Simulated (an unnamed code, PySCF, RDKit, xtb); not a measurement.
# C3H5NOSi: which of the isomers drawn lies lowest?, part 2 of 2

A sample of isomers of C3H5NOSi is drawn. Aim: find which of them has the lowest free energy at 298.15 K, then its properties. The sample is small against all isomers, and the most stable one of this formula need not be in it.

xtb, the unnamed code and PySCF; isolated molecules. Earlier steps stand in the parts before.

### Step 10. c973a at MP2/def2-TZVPP

Input file input.yaml:

```yaml
crystal:
  periodic: [false, false, false]
  atoms:
    - {symbol: C, position_ang: [-0.400000, 0.118044, -3.933076]}
    - {symbol: C, position_ang: [-0.273722, 0.592393, -2.587456]}
    - {symbol: C, position_ang: [0.387482, -0.077170, -1.622951]}
    - {symbol: "N", position_ang: [-0.508847, -0.256700, -5.027056]}
    - {symbol: O, position_ang: [-0.312766, 2.035348, 0.068438]}
    - {symbol: Si, position_ang: [0.519763, 0.589929, 0.116696]}
    - {symbol: H, position_ang: [-0.752642, 1.553371, -2.368359]}
    - {symbol: H, position_ang: [0.854198, -1.035788, -1.880126]}
    - {symbol: H, position_ang: [1.954493, 0.776289, 0.485577]}
    - {symbol: H, position_ang: [-0.081941, -0.376726, 1.082497]}
    - {symbol: H, position_ang: [-0.376574, 2.564076, 0.871197]}
basis:
  gaussian:
    orbitals: def2-TZVPP
correlation:
  method: mp2
  frozen_orbitals: {O: 1, C: 1, Si: 5, H: 0, "N": 1}
```

On the command line:

```sh
$ dft run input.yaml --threads 2 --pin off --max-ram 4350MiB --events-out events.jsonl --progress --plain --runs-dir runs
```

Log:

```text
Warning: RAYON_NUM_THREADS=2 ignored (pool sized by the plan → 2); use --threads N
Functional definition: HF
  name "HF"
  exchange = exact_x
  correlation = 0
1608 factors; integrals over basis functions are off by at most 1.1e-3 eV
mean field evaluation 1: about -14549.5553 eV, gradient 4.7e1 eV
mean field evaluation 2: about -14549.9344 eV, gradient 4.7e1 eV
mean field evaluation 4: about -14555.0316 eV, gradient 5.9e0 eV
mean field evaluation 8: about -14555.1572 eV, gradient 5.5e-1 eV
mean field -14555.15826791 eV, -534.8922005049 hartree, gradient 1.7e-6 eV, S^2 0.000000; 0 other end points of the search recorded, 0 dependent functions left out; unrestricted orbitals would lower it
mean field evaluation 16: about -14555.1294 eV, gradient 3.1e0 eV
10 core orbitals not correlated: weight in the atoms' cores, before any rotation towards them, 1.000 or more for the frozen orbitals, at most 0.000 for the correlated occupied ones
reference -14555.15826791 eV, -534.8922005049 hartree; 16, 16 occupied and 241, 241 virtual orbitals, 1608 factors
second order -27.55744692 eV of doubles, -0.00000000 eV of singles
Total energy: -14582.71571483 eV, -535.9049180001 hartree
```

Run time: 9 s. Hardware: 2 threads of Arm Neoverse V1, shared host; peak memory 0.66 GiB.

### Step 11. c335c at CCSD(T)/def2-SVP

Input file input.yaml:

```yaml
crystal:
  periodic: [false, false, false]
  atoms:
    - {symbol: C, position_ang: [1.996641, -0.018260, -0.078679]}
    - {symbol: C, position_ang: [1.335108, 0.312491, -1.190057]}
    - {symbol: C, position_ang: [-0.735718, 1.807911, 1.267207]}
    - {symbol: "N", position_ang: [-0.472988, 2.550917, 2.119600]}
    - {symbol: O, position_ang: [0.018450, 0.658727, -1.276125]}
    - {symbol: Si, position_ang: [-1.154097, 0.603161, -0.093226]}
    - {symbol: H, position_ang: [1.531888, -0.029169, 0.910752]}
    - {symbol: H, position_ang: [3.054212, -0.277487, -0.141881]}
    - {symbol: H, position_ang: [1.816102, 0.338813, -2.172455]}
    - {symbol: H, position_ang: [-1.243209, -0.738938, 0.531217]}
    - {symbol: H, position_ang: [-2.413480, 1.043382, -0.724830]}
basis:
  gaussian: {orbitals: def2-SVP}
correlation: {method: ccsd_t, frozen_orbitals: {O: 1, C: 1, Si: 5, H: 0, "N": 1}}
```

On the command line:

```sh
$ dft run input.yaml --threads 2 --pin off --max-ram 4350MiB --events-out events.jsonl --progress --plain --runs-dir runs
```

Log, cut to the lines that bear on the results:

```text
Warning: RAYON_NUM_THREADS=2 ignored (pool sized by the plan → 2); use --threads N
[... 2 set-up lines as earlier in the session ...]
[...]
1132 factors; integrals over basis functions are off by at most 1.5e-3 eV
[...]
mean field -14544.16771968 eV, -534.4883053073 hartree, gradient 2.0e-6 eV, S^2 0.000000; 0 other end points of the search recorded, 0 dependent functions left out
10 core orbitals not correlated: weight in the atoms' cores, before any rotation towards them, 1.000 or more for the frozen orbitals, at most 0.000 for the correlated occupied ones
reference -14544.16771968 eV, -534.4883053073 hartree; 16, 16 occupied and 87, 87 virtual orbitals, 1132 factors
second order -22.24025998 eV of doubles, -0.00000000 eV of singles
cycle   1  -22.50050968 eV  change   -2.6e-1 eV  update   1.3e-1
[...]
cycle   9  -23.41331855 eV  change   -2.9e-5 eV  update   2.7e-5
perturbative correction -0.84488004 eV, -0.0310487687 hartree
Total energy: -14568.42591827 eV, -535.3797776625 hartree
```

Wall time 13 s (2 threads of Arm Neoverse V1, shared host); peak memory 0.58 GiB.

For c973a, c614a the log finds that unrestricted Hartree-Fock orbitals lie lower, a sign to watch the closed-shell reference there.

### Step 12. The ranking

Energies in kcal/mol from c973a; G adds the thermal terms to the CCSD(T)/def2-SVP + MP2/def2-TZVPP - MP2/def2-SVP energy. The columns left of the relaxed level are at the tight-binding geometries.

| label | SMILES | spin | GFN2-xTB | HF/STO-3G | r2SCAN-D4/def2-SVP | B3LYP-D3(BJ)/def2-SVP | HF/def2-SVP | MP2/def2-SVP | CCSD(T)/def2-SVP + MP2/def2-TZVPP - MP2/def2-SVP | G | share at equilibrium | T1 |
| --- | --- | --- | --- | --- | --- | --- | --- | --- | --- | --- | --- | --- |
| c973a | N#C/C=C/[SiH2]O | singlet | 0.0 | 0.0 | 0.0 | 0.0 | 0.0 | 0.0 | 0.0 | 0.0 | 100.0 % | 0.013 |
| c335c | C=CO[SiH2]C#N | singlet | 2.1 | -12.0 | 5.6 | 3.4 | 2.9 | 5.5 | 5.8 | 6.3 | < 0.1 % | 0.014 |
| c614a | N#C/C=C\O[SiH3] | singlet | -9.9 | -1.0 | 11.3 | 9.3 | 10.5 | 12.6 | 16.2 | 15.2 | < 0.1 % | 0.014 |

Lowest found: c973a, `N#C/C=C/[SiH2]O`, a singlet. Bond lengths: C1–C2 1.432 Å, C2–C3 1.348 Å, C1–N4 1.161 Å, C3–Si6 1.868 Å, O5–Si6 1.669 Å, C2–H7 1.096 Å, C3–H8 1.097 Å, Si6–H9 1.493 Å, Si6–H10 1.493 Å, O5–H11 0.963 Å. Some angles: C1–C2–C3 123.4°, C2–C1–N4 179.4°, C2–C3–Si6 121.6°, C3–Si6–O5 104.3°, C1–C2–H7 116.1°, C3–C2–H7 120.5°, C2–C3–H8 118.4°, Si6–C3–H8 120.0°, C3–Si6–H9 110.0°, C3–Si6–H10 110.0°.

```xyz
11

C    -0.4000    0.1180   -3.9331
C    -0.2737    0.5924   -2.5875
C     0.3875   -0.0772   -1.6230
N    -0.5088   -0.2567   -5.0271
O    -0.3128    2.0353    0.0684
Si    0.5198    0.5899    0.1167
H    -0.7526    1.5534   -2.3684
H     0.8542   -1.0358   -1.8801
H     1.9545    0.7763    0.4856
H    -0.0819   -0.3767    1.0825
H    -0.3766    2.5641    0.8712
```

### Step 13. Density, orbitals and dipole (PBE0/def2-SVPD)

Input file input.yaml:

```yaml
basis:
  gaussian:
    orbitals: def2-SVPD
crystal:
  periodic: [false, false, false]
  atoms:
    - {symbol: C, position_ang: [-0.400000, 0.118044, -3.933076]}
    - {symbol: C, position_ang: [-0.273722, 0.592393, -2.587456]}
    - {symbol: C, position_ang: [0.387482, -0.077170, -1.622951]}
    - {symbol: N, position_ang: [-0.508847, -0.256700, -5.027056]}
    - {symbol: O, position_ang: [-0.312766, 2.035348, 0.068438]}
    - {symbol: Si, position_ang: [0.519763, 0.589929, 0.116696]}
    - {symbol: H, position_ang: [-0.752642, 1.553371, -2.368359]}
    - {symbol: H, position_ang: [0.854198, -1.035788, -1.880126]}
    - {symbol: H, position_ang: [1.954493, 0.776289, 0.485577]}
    - {symbol: H, position_ang: [-0.081941, -0.376726, 1.082497]}
    - {symbol: H, position_ang: [-0.376574, 2.564076, 0.871197]}
hamiltonian:
  xc: {name: PBE0}
output: {forces: true, orbitals: {seedname: orbitals}}
```

On the command line:

```sh
$ dft run input.yaml --threads 2 --pin off --max-ram 4350MiB --events-out events.jsonl --progress --plain --runs-dir runs
```

Log, cut to the lines that bear on the results:

```text
Warning: RAYON_NUM_THREADS=2 ignored (pool sized by the plan → 2); use --threads N
Functional definition: PBE0
  name "PBE0"
[...]
1432 factors; their error is unknown
[...]
mean field -14588.74879862 eV, -536.1266297401 hartree, gradient 2.2e-5 eV, S^2 0.000000; 0 other end points of the search recorded, 0 dependent functions left out
[...]
reference -14588.74883840 eV, -536.1266312020 hartree; 26, 26 occupied and 141, 141 virtual orbitals, 1432 factors
Total energy: -14588.74883840 eV, -536.1266312020 hartree
Atom 0 at    -0.400000     0.118044    -3.933076 Å, force    -0.001401    -0.090737    -0.181241 eV/Å
Atom 1 at    -0.273722     0.592393    -2.587456 Å, force     0.055835    -0.069563     0.054989 eV/Å
Atom 2 at     0.387482    -0.077170    -1.622951 Å, force    -0.067560     0.061735    -0.111519 eV/Å
Atom 3 at    -0.508847    -0.256700    -5.027056 Å, force     0.021364     0.108762     0.282798 eV/Å
Atom 4 at    -0.312766     2.035348     0.068438 Å, force    -0.069864     0.269139     0.280631 eV/Å
Atom 5 at     0.519763     0.589929     0.116696 Å, force     0.100116    -0.225321    -0.094490 eV/Å
Atom 6 at    -0.752642     1.553371    -2.368359 Å, force     0.006735    -0.031244    -0.034630 eV/Å
Atom 7 at     0.854198    -1.035788    -1.880126 Å, force    -0.022175     0.043759     0.010228 eV/Å
Atom 8 at     1.954493     0.776289     0.485577 Å, force     0.012597     0.043929     0.004678 eV/Å
Atom 9 at    -0.081941    -0.376726     1.082497 Å, force    -0.038769     0.014773     0.019629 eV/Å
Atom 10 at    -0.376574     2.564076     0.871197 Å, force     0.003122    -0.125232    -0.231073 eV/Å
Dipole moment:     0.162792     0.248483     1.034443 e Å
```

It took 5.7 s on 2 threads of Arm Neoverse V1, shared host; peak memory 0.41 GiB.

### Step 14. Electronic excitations (TD-PBE0/def2-SVPD)

An in-house driver calls PySCF's response routines at TD-PBE0/def2-SVPD; it has no typed input.

Log:

```text
coarse grid: 10136 points
cycle   1  E = -535.9418498295  dE =  5.930e-01  |g| = 7.325e-01  |ddm| = 4.493e+00
cycle   2  E = -535.6715732936  dE =  2.703e-01  |g| = 1.354e+00  |ddm| = 2.407e+00
cycle   3  E = -536.0459439082  dE = -3.744e-01  |g| = 1.781e-01  |ddm| = 1.575e+00
cycle   4  E = -536.0510497337  dE = -5.106e-03  |g| = 9.968e-02  |ddm| = 2.589e-01
cycle   5  E = -536.0532121381  dE = -2.162e-03  |g| = 1.621e-02  |ddm| = 1.226e-01
cycle   6  E = -536.0532743955  dE = -6.226e-05  |g| = 3.660e-03  |ddm| = 2.415e-02
cycle   7  E = -536.0532774305  dE = -3.035e-06  |g| = 1.776e-03  |ddm| = 7.559e-03
final grid: 94616 points
cycle   8  E = -536.1266693940  dE = -1.243e-05  |g| = 6.908e-03  |ddm| = 6.131e-02
cycle   9  E = -536.1266534654  dE =  1.593e-05  |g| = 1.086e-02  |ddm| = 2.029e-02
cycle  10  E = -536.1266803123  dE = -2.685e-05  |g| = 1.282e-03  |ddm| = 1.267e-02
cycle  11  E = -536.1266807429  dE = -4.306e-07  |g| = 3.340e-04  |ddm| = 1.988e-03
cycle  12  E = -536.1266807635  dE = -2.062e-08  |g| = 1.443e-04  |ddm| = 4.824e-04
cycle  13  E = -536.1266807676  dE = -4.058e-09  |g| = 4.846e-05  |ddm| = 1.894e-04
cycle  14  E = -536.1266807681  dE = -5.059e-10  |g| = 1.462e-05  |ddm| = 6.163e-05
converged SCF energy = -536.1266807681

Static polarisability (au): isotropic 73.602, principal 51.869 60.957 107.980

Singlet excitations
state   eV       nm        f      main configurations
  1   5.8718    211.2   0.00087   H-2->L 0.93
  2   5.8788    210.9   0.46006   H->L 0.88
  3   6.3406    195.5   0.01870   H-1->L 0.93
  4   6.3655    194.8   0.00782   H-3->L 0.92
  5   6.7985    182.4   0.00044   H->L+1 0.92
  6   7.1094    174.4   0.00023   H->L+2 0.51, H->L+3 0.25
  7   7.2327    171.4   0.00321   H-4->L 0.92
  8   7.3587    168.5   0.00426   H-1->L+1 0.89

Triplet excitations (Tamm-Dancoff, eV): 3.4689 5.4686 5.7673
```

The roots found:

| excited state | energy (eV) | strength |
| --- | --- | --- |
| 1 | 5.872 | 0.0009 |
| 2 | 5.879 | 0.4601 |
| 3 | 6.341 | 0.0187 |
| 4 | 6.365 | 0.0078 |
| 5 | 6.798 | 0.0004 |
| 6 | 7.109 | 0.0002 |
| 7 | 7.233 | 0.0032 |
| 8 | 7.359 | 0.0043 |

### Step 15. NMR shieldings (GIAO PBE0/pcSseg-1)

An in-house driver calls PySCF's response routines at GIAO PBE0/pcSseg-1; it has no typed input.

Log:

```text
coarse grid: 10136 points
cycle   1  E = -536.1887090507  dE =  6.365e-01  |g| = 7.747e-01  |ddm| = 3.115e+00
cycle   2  E = -535.9299230343  dE =  2.588e-01  |g| = 1.372e+00  |ddm| = 1.696e+00
cycle   3  E = -536.2960035989  dE = -3.661e-01  |g| = 2.087e-01  |ddm| = 1.216e+00
cycle   4  E = -536.3035916262  dE = -7.588e-03  |g| = 9.845e-02  |ddm| = 1.883e-01
cycle   5  E = -536.3056221925  dE = -2.031e-03  |g| = 1.658e-02  |ddm| = 8.401e-02
cycle   6  E = -536.3056798582  dE = -5.767e-05  |g| = 4.131e-03  |ddm| = 1.539e-02
cycle   7  E = -536.3056836213  dE = -3.763e-06  |g| = 1.943e-03  |ddm| = 4.550e-03
final grid: 94616 points
cycle   8  E = -536.3493855623  dE = -1.250e-05  |g| = 7.606e-03  |ddm| = 2.090e-02
cycle   9  E = -536.3493683373  dE =  1.723e-05  |g| = 1.168e-02  |ddm| = 1.397e-02
cycle  10  E = -536.3493977100  dE = -2.937e-05  |g| = 1.425e-03  |ddm| = 8.789e-03
cycle  11  E = -536.3493982184  dE = -5.084e-07  |g| = 3.921e-04  |ddm| = 1.334e-03
cycle  12  E = -536.3493982456  dE = -2.713e-08  |g| = 1.668e-04  |ddm| = 3.580e-04
cycle  13  E = -536.3493982507  dE = -5.156e-09  |g| = 5.767e-05  |ddm| = 1.380e-04
cycle  14  E = -536.3493982514  dE = -7.190e-10  |g| = 1.529e-05  |ddm| = 4.651e-05
converged SCF energy = -536.3493982514

GIAO shielding tensors (ppm)
atom      isotropic    diamagn.    paramagn.     s11        s22        s33       span
  0 C       61.929     256.895    -194.965    -58.059    -50.404    294.250    352.308
  1 C       56.851     252.117    -195.266    -64.987     71.500    164.040    229.027
  2 C       28.145     260.266    -232.121    -97.064     15.216    166.282    263.346
  3 N      -61.182     337.768    -398.950   -206.572   -198.366    221.392    427.963
  4 O      330.678     388.099     -57.421    288.686    325.804    377.544     88.859
  5 Si     378.964     879.367    -500.404    346.513    346.961    443.416     96.903
  6 H       24.906      28.484      -3.578     21.141     23.944     29.632      8.491
  7 H       24.378      31.184      -6.806     20.914     24.804     27.416      6.502
  8 H       26.032      28.657      -2.625     23.106     24.220     30.771      7.665
  9 H       26.032      29.783      -3.751     23.105     24.220     30.772      7.667
 10 H       30.403      30.223       0.180     21.825     24.624     44.761     22.936
```

Isotropic shieldings, averaged over atoms that the bond graph makes equivalent (absolute, not shifts):

| atoms | shielding (ppm) |
| --- | --- |
| C1 | 61.9 |
| C2 | 56.9 |
| C3 | 28.1 |
| N4 | -61.2 |
| O5 | 330.7 |
| Si6 | 379.0 |
| H7 | 24.91 |
| H8 | 24.38 |
| H9, H10 | 26.03 |
| H11 | 30.40 |

### Step 16. The cation at the same geometry (PBE0/def2-SVPD)

Changes to input.yaml since step 13:

```diff
@@ -1,4 +1 @@
-basis:
-  gaussian:
-    orbitals: def2-SVPD
 crystal:
@@ -17,4 +14,10 @@
     - {symbol: H, position_ang: [-0.376574, 2.564076, 0.871197]}
+basis:
+  gaussian:
+    orbitals: def2-SVPD
+total_charge: 1
+magnetization:
+  spin_polarized: true
+  initial_magnetization: 1
 hamiltonian:
-  xc: {name: PBE0}
-output: {forces: true, orbitals: {seedname: orbitals}}
+  xc: pbe0
```

On the command line:

```sh
$ dft run input.yaml --threads 2 --pin off --max-ram 4350MiB --events-out events.jsonl --progress --plain --runs-dir runs
```

Log:

```text
Warning: RAYON_NUM_THREADS=2 ignored (pool sized by the plan → 2); use --threads N
[... 2 set-up lines as earlier in the session ...]
  parameter a = 0.25
  parameter kappa = 0.804
  parameter beta = 0.06672455060314922
  exchange = (1 - a)*pbe_x(kappa = kappa, mu = beta*pi^2/3) + a*exact_x
  correlation = pbe_c(beta = beta)
1432 factors; their error is unknown
mean field evaluation 1: about -14561.5124 eV, gradient 6.0e1 eV
mean field evaluation 2: about -14509.5272 eV, gradient 1.2e2 eV
mean field evaluation 4: about -14576.9068 eV, gradient 1.6e1 eV
mean field evaluation 8: about -14578.4432 eV, gradient 5.2e-1 eV
mean field evaluation 16: about -14578.4988 eV, gradient 6.1e-3 eV
mean field -14578.49875994 eV, -535.7499477664 hartree, gradient 5.6e-5 eV, S^2 0.765933; 0 other end points of the search recorded, 0 dependent functions left out
reference -14578.49880022 eV, -535.7499492467 hartree; 26, 25 occupied and 141, 142 virtual orbitals, 1432 factors
Total energy: -14578.49880022 eV, -535.7499492467 hartree
```

It took 8.1 s on 2 threads of Arm Neoverse V1, shared host; peak memory 0.53 GiB.

Difference from the parent: 10.25 eV.

### Step 17. The anion at the same geometry (PBE0/def2-SVPD)

Changes to input.yaml since step 16:

```diff
@@ -1 +1,4 @@
+basis:
+  gaussian:
+    orbitals: def2-SVPD
 crystal:
@@ -6,3 +9,3 @@
     - {symbol: C, position_ang: [0.387482, -0.077170, -1.622951]}
-    - {symbol: N, position_ang: [-0.508847, -0.256700, -5.027056]}
+    - {symbol: "N", position_ang: [-0.508847, -0.256700, -5.027056]}
     - {symbol: O, position_ang: [-0.312766, 2.035348, 0.068438]}
@@ -14,6 +17,3 @@
     - {symbol: H, position_ang: [-0.376574, 2.564076, 0.871197]}
-basis:
-  gaussian:
-    orbitals: def2-SVPD
-total_charge: 1
+total_charge: -1
 magnetization:
@@ -22,2 +22,4 @@
 hamiltonian:
-  xc: pbe0
+  xc: {name: PBE0}
+scf:
+  lower_state_search: "off"
```

On the command line:

```sh
$ dft run input.yaml --threads 2 --pin off --max-ram 4350MiB --events-out events.jsonl --progress --plain --runs-dir runs
```

Log, cut to the lines that bear on the results:

```text
Warning: RAYON_NUM_THREADS=2 ignored (pool sized by the plan → 2); use --threads N
[... 2 set-up lines as earlier in the session ...]
[...]
1432 factors; their error is unknown
[...]
mean field -14588.88336606 eV, -536.1315750025 hartree, gradient 7.5e-6 eV, S^2 0.755315; 0 other end points of the search recorded, 0 dependent functions left out
reference -14588.88340742 eV, -536.1315765225 hartree; 27, 26 occupied and 140, 141 virtual orbitals, 1432 factors
Total energy: -14588.88340742 eV, -536.1315765225 hartree
Checks for a lower state left out: stability, starts, cluster_reference, orbital_swaps, neighbouring_geometries, increment
```

Wall time 5.7 s (2 threads of Arm Neoverse V1, shared host); peak memory 0.47 GiB.

Parent less the species with the added electron: 0.13 eV.

### Step 18. The triplet at the same geometry (PBE0/def2-SVPD)

Changes to input.yaml since step 17:

```diff
@@ -1,4 +1 @@
-basis:
-  gaussian:
-    orbitals: def2-SVPD
 crystal:
@@ -9,3 +6,3 @@
     - {symbol: C, position_ang: [0.387482, -0.077170, -1.622951]}
-    - {symbol: "N", position_ang: [-0.508847, -0.256700, -5.027056]}
+    - {symbol: N, position_ang: [-0.508847, -0.256700, -5.027056]}
     - {symbol: O, position_ang: [-0.312766, 2.035348, 0.068438]}
@@ -17,9 +14,10 @@
     - {symbol: H, position_ang: [-0.376574, 2.564076, 0.871197]}
-total_charge: -1
+basis:
+  gaussian:
+    orbitals: def2-SVPD
+total_charge: 0
 magnetization:
   spin_polarized: true
-  initial_magnetization: 1
+  initial_magnetization: 2
 hamiltonian:
   xc: {name: PBE0}
-scf:
-  lower_state_search: "off"
```

On the command line:

```sh
$ dft run input.yaml --threads 2 --pin off --max-ram 4350MiB --events-out events.jsonl --progress --plain --runs-dir runs
```

Log, cut to the lines that bear on the results:

```text
Warning: RAYON_NUM_THREADS=2 ignored (pool sized by the plan → 2); use --threads N
[... 7 set-up lines as earlier in the session ...]
1432 factors; their error is unknown
mean field evaluation 1: about -14572.5386 eV, gradient 4.9e1 eV
mean field evaluation 2: about -14540.4119 eV, gradient 8.8e1 eV
mean field evaluation 4: about -14584.8818 eV, gradient 7.3e0 eV
mean field evaluation 8: about -14585.2311 eV, gradient 2.6e-1 eV
mean field evaluation 16: about -14585.2876 eV, gradient 3.2e-3 eV
mean field -14585.28762088 eV, -535.9994338045 hartree, gradient 5.6e-5 eV, S^2 2.021667; 0 other end points of the search recorded, 0 dependent functions left out
reference -14585.28766092 eV, -535.9994352759 hartree; 27, 25 occupied and 140, 142 virtual orbitals, 1432 factors
Total energy: -14585.28766092 eV, -535.9994352759 hartree
```

Run time: 7.8 s. Hardware: 2 threads of Arm Neoverse V1, shared host; peak memory 0.54 GiB.

It lies 3.46 eV above the singlet.

### Step 19. Outcome

The summary covers parts 1 to 2.

| quantity | value |
| --- | --- |
| lowest structure found | N#C/C=C/[SiH2]O, singlet |
| next finalist | C=CO[SiH2]C#N, singlet, 6.3 kcal/mol higher in G |
| share at equilibrium, among the finalists | 100.0 % |
| funnel | 17 starts, 17 minima at GFN2-xTB, 15 screening runs, 5 relaxed, 3 ranked |
| dipole moment (PBE0/def2-SVPD) | 5.17 D |
| HOMO energy (PBE0/def2-SVPD) | -8.31 eV |
| LUMO energy (PBE0/def2-SVPD) | -2.01 eV |
| HOMO–LUMO gap (PBE0/def2-SVPD) | 6.31 eV |
| lowest excitation (TD-PBE0/def2-SVPD) | 5.87 eV (f = 0.001) |
| strongest of the states computed, same level | 5.88 eV (f = 0.460) |
| lowest triplet excitation, same level, Tamm-Dancoff | 3.47 eV |
| vertical ionisation energy | 10.25 eV |
| vertical electron affinity | 0.13 eV |
| vertical triplet less singlet | +3.46 eV |

What this shows: `N#C/C=C/[SiH2]O` comes out lowest. The margin of 6.3 kcal/mol over the next finalist is beyond the usual error of the last level; it says nothing of structures that weren't ranked. r2SCAN-D4/def2-SVP, B3LYP-D3(BJ)/def2-SVP, HF/def2-SVP and MP2/def2-SVP already put its bonding pattern lowest among the structures in one piece; GFN2-xTB and HF/STO-3G favour the singlet [SiH3]c1ncco1 (c932a, not a finalist). One minimum inside the window was never screened. Lowest found is not proven lowest: the search is finite, and each finalist counts with one conformer. Only 12 drawn patterns were tried, so whole families of isomers are missing, and the result ranks this sample alone. The lowest isomer need not be the one that is made and kept in a bottle, which depends on barriers.
